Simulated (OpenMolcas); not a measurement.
**C10H12 (SMILES c1ccc2c(c1)CCCC2): levels of theory compared**

Wanted: a comparison of 3 runs (MP2/ANO-S-MB, MP2/ANO-S-VDZ, RI-MP2/ANO-S-VDZP) of C10H12. 

The calculation is run with OpenMolcas 26.06.

### 1 The structure to begin with

C10H12: 22 atoms, total charge 0, spin state singlet. SMILES: `c1ccc2c(c1)CCCC2`. The coordinates come from a GFN2-xTB relaxation. This is one conformer, not always the lowest.

Some bond lengths: C1–C2 1.385 Å, C2–C3 1.381 Å, C3–C4 1.391 Å, C4–C5 1.393 Å, C1–C6 1.381 Å, C5–C6 1.391 Å, C5–C7 1.505 Å, C7–C8 1.524 Å, C8–C9 1.523 Å, C4–C10 1.505 Å, C9–C10 1.524 Å, C1–H11 1.080 Å, C2–H12 1.080 Å, C3–H13 1.082 Å, C6–H14 1.081 Å, C7–H15 1.096 Å. Some angles: C1–C2–C3 119.6°, C2–C1–C6 119.6°, C2–C3–C4 121.3°, C3–C4–C5 119.2°, C3–C4–C10 119.1°, C5–C4–C10 121.7°, C4–C5–C6 119.2°, C4–C5–C7 121.7°, C6–C5–C7 119.1°, C1–C6–C5 121.3°.

### 2 A single-point energy at MP2/ANO-S-MB (run 1)

job.inp reads:

```
&GATEWAY
COORD
22
angstrom
C       -1.216500       0.185500      -2.590680
C       -0.762070      -1.121240      -2.527190
C       -0.111770      -1.562150      -1.391310
C        0.095680      -0.719010      -0.305120
C       -0.360150       0.595220      -0.369280
C       -1.014220       1.030280      -1.516920
C       -0.192470       1.547020       0.784090
C        0.877320       1.087530       1.767980
C        0.635840      -0.371960       2.131290
C        0.837780      -1.241320       0.895640
H       -1.725150       0.543010      -3.473900
H       -0.914930      -1.792320      -3.359730
H        0.245130      -2.581740      -1.338670
H       -1.367530       2.051310      -1.562820
H       -1.151940       1.622740       1.307770
H        0.045070       2.543260       0.402760
H        1.865130       1.188420       1.312190
H        0.852450       1.714960       2.661370
H       -0.385420      -0.488240       2.501300
H        1.318930      -0.689400       2.921800
H        1.905160      -1.273890       0.650080
H        0.523640      -2.267980       1.099350
BASIS=ANO-S-MB
GROUP=NoSym
&SEWARD
&SCF
PRORBITALS=0
&MBPT2
FROZEN=10
```

Command:

```sh
$ export MOLCAS_MEM=1860
$ pymolcas job.inp > job.log
```

The program printed:

```text
--- Start Module: gateway ---
[...]
--- Stop Module: gateway /rc=_RC_ALL_IS_WELL_ ---
[...]
      Basis functions           62
[...]
--- Start Module: scf ---
[...]
       Convergence after  10 Iterations
[...]
::    Total SCF energy                               -384.8978656202
[...]
      Total spin, S                                     0.0000000000
[...]
      Total electronic charge=   72.000000
      Total            charge=   -0.000000
[...]
      Dipole Moment (debye):
      Origin of the operator (angstrom)=   -0.1007   -0.0474   -0.2598
                   X=  3.4788E-01               Y=  1.6142E-01               Z=  8.9405E-01           Total=  9.7284E-01
      Quadrupole Moment (debye*angstrom):
[...]
--- Stop Module: scf /rc=_RC_ALL_IS_WELL_ ---
[...]
--- Start Module: mbpt2 ---
[...]
WARNING!
Default frozen orbitals as non valence orbitals is overwritten by user input.
Default values:  10
[...]
       Reference weight ( Cref**2 )         =        0.81574
::    Total MBPT2 energy                             -385.3906176769
[...]
      Total MBPT2 calculations                           0.16      0.19
--- Stop Module: mbpt2 /rc=_RC_ALL_IS_WELL_ ---
[...]
```

Wall time 9.3 s (1 thread of Arm Neoverse V1, shared host); peak memory 0.4 GiB.

### 3 The energy at MP2/ANO-S-VDZ (run 2)

job.inp reads:

```
&GATEWAY
  Coord
  22
  angstrom
  C       -1.216500       0.185500      -2.590680
  C       -0.762070      -1.121240      -2.527190
  C       -0.111770      -1.562150      -1.391310
  C        0.095680      -0.719010      -0.305120
  C       -0.360150       0.595220      -0.369280
  C       -1.014220       1.030280      -1.516920
  C       -0.192470       1.547020       0.784090
  C        0.877320       1.087530       1.767980
  C        0.635840      -0.371960       2.131290
  C        0.837780      -1.241320       0.895640
  H       -1.725150       0.543010      -3.473900
  H       -0.914930      -1.792320      -3.359730
  H        0.245130      -2.581740      -1.338670
  H       -1.367530       2.051310      -1.562820
  H       -1.151940       1.622740       1.307770
  H        0.045070       2.543260       0.402760
  H        1.865130       1.188420       1.312190
  H        0.852450       1.714960       2.661370
  H       -0.385420      -0.488240       2.501300
  H        1.318930      -0.689400       2.921800
  H        1.905160      -1.273890       0.650080
  H        0.523640      -2.267980       1.099350
  Basis = ANO-S-VDZ
  Group = NoSym

&SEWARD

&SCF
  PrOrbitals = 0

&MBPT2
  Frozen = 10
```

Command:

```sh
$ export MOLCAS_MEM=1860
$ pymolcas job.inp > job.log
```

The program printed:

```text
--- Start Module: gateway ---
[...]
--- Stop Module: gateway /rc=_RC_ALL_IS_WELL_ ---
[...]
      Basis functions          114
[...]
--- Start Module: scf ---
[...]
       Convergence after  12 Iterations
[...]
::    Total SCF energy                               -385.5567174150
[...]
      Total spin, S                                     0.0000000000
[...]
      Total electronic charge=   72.000000
      Total            charge=   -0.000000
[...]
      Dipole Moment (debye):
      Origin of the operator (angstrom)=   -0.1007   -0.0474   -0.2598
                   X=  2.8794E-01               Y=  1.3429E-01               Z=  7.4033E-01           Total=  8.0563E-01
      Quadrupole Moment (debye*angstrom):
[...]
--- Stop Module: scf /rc=_RC_ALL_IS_WELL_ ---
[...]
--- Start Module: mbpt2 ---
[...]
WARNING!
Default frozen orbitals as non valence orbitals is overwritten by user input.
Default values:  10
[...]
       Reference weight ( Cref**2 )         =        0.74189
::    Total MBPT2 energy                             -386.3701123262
[...]
      Total MBPT2 calculations                           1.03      1.18
--- Stop Module: mbpt2 /rc=_RC_ALL_IS_WELL_ ---
[...]
```

Run time: 22 s. Hardware: 1 thread of Arm Neoverse V1, shared host; peak memory 0.69 GiB.

### 4 A single-point energy at RI-MP2/ANO-S-VDZP (RICD fitting) (run 3)

job.input reads:

```
&GATEWAY
Coord
22
angstrom
C       -1.216500       0.185500      -2.590680
C       -0.762070      -1.121240      -2.527190
C       -0.111770      -1.562150      -1.391310
C        0.095680      -0.719010      -0.305120
C       -0.360150       0.595220      -0.369280
C       -1.014220       1.030280      -1.516920
C       -0.192470       1.547020       0.784090
C        0.877320       1.087530       1.767980
C        0.635840      -0.371960       2.131290
C        0.837780      -1.241320       0.895640
H       -1.725150       0.543010      -3.473900
H       -0.914930      -1.792320      -3.359730
H        0.245130      -2.581740      -1.338670
H       -1.367530       2.051310      -1.562820
H       -1.151940       1.622740       1.307770
H        0.045070       2.543260       0.402760
H        1.865130       1.188420       1.312190
H        0.852450       1.714960       2.661370
H       -0.385420      -0.488240       2.501300
H        1.318930      -0.689400       2.921800
H        1.905160      -1.273890       0.650080
H        0.523640      -2.267980       1.099350
Basis=ANO-S-VDZP
Group=NoSym
RICD
&SEWARD
&SCF
PrOrbitals=0
&MBPT2
Frozen=10
```

Command:

```sh
$ export MOLCAS_MEM=1860
$ pymolcas job.input > job.log
```

The program printed:

```text
--- Start Module: gateway ---
[...]
--- Stop Module: gateway /rc=_RC_ALL_IS_WELL_ ---
[...]
      Basis functions          200
[...]
--- Start Module: scf ---
[...]
       Convergence after  12 Iterations
[...]
::    Total SCF energy                               -385.7473262991
[...]
      Total spin, S                                     0.0000000000
[...]
      Total electronic charge=   72.000000
      Total            charge=   -0.000000
[...]
      Dipole Moment (debye):
      Origin of the operator (angstrom)=   -0.1007   -0.0474   -0.2598
                   X=  2.9909E-01               Y=  1.3994E-01               Z=  7.6995E-01           Total=  8.3777E-01
      Quadrupole Moment (debye*angstrom):
[...]
--- Stop Module: scf /rc=_RC_ALL_IS_WELL_ ---
[...]
--- Start Module: mbpt2 ---
[...]
WARNING!
Default frozen orbitals as non valence orbitals is overwritten by user input.
Default values:  10
[...]
       Reference weight ( Cref**2 )         =        0.66953
::    Total MBPT2 energy                             -387.0772402854
[...]
--- Stop Module: mbpt2 /rc=_RC_ALL_IS_WELL_ ---
[...]
```

It took 39 s on 1 thread of Arm Neoverse V1, shared host; peak memory 0.19 GiB.

### 5 Overview of the runs

```
run                             level  integral approximation  energy (Eh)  dipole moment (D) of the reference  HOMO energy (eV)  LUMO energy (eV)  wall time
  1                      MP2/ANO-S-MB                    none  -385.390618                                0.97            -11.59              1.95      9.3 s
  2                     MP2/ANO-S-VDZ                    none  -386.370112                                0.81             -8.90              3.17       22 s
  3  RI-MP2/ANO-S-VDZP (RICD fitting)                    RICD  -387.077240                                0.84             -8.63              3.30       39 s
```

### 6 Outcome

| quantity | value |
| --- | --- |
| run 3: total energy | -387.07724 Eh |
| run 3: dipole moment (mean-field density) | 0.84 D |
| run 3: HOMO energy (Hartree–Fock orbitals) | -8.63 eV |
| run 3: LUMO energy (Hartree–Fock orbitals) | 3.30 eV |
| run 3: HOMO–LUMO gap (Hartree–Fock orbitals) | 11.94 eV |
| run 3: correlation energy (10 core orbitals frozen) | -1329.9 mEh |

**Reading.** In run 1 the basis is minimal, so the values are rough. All runs together took 70 s, the longest 39 s.
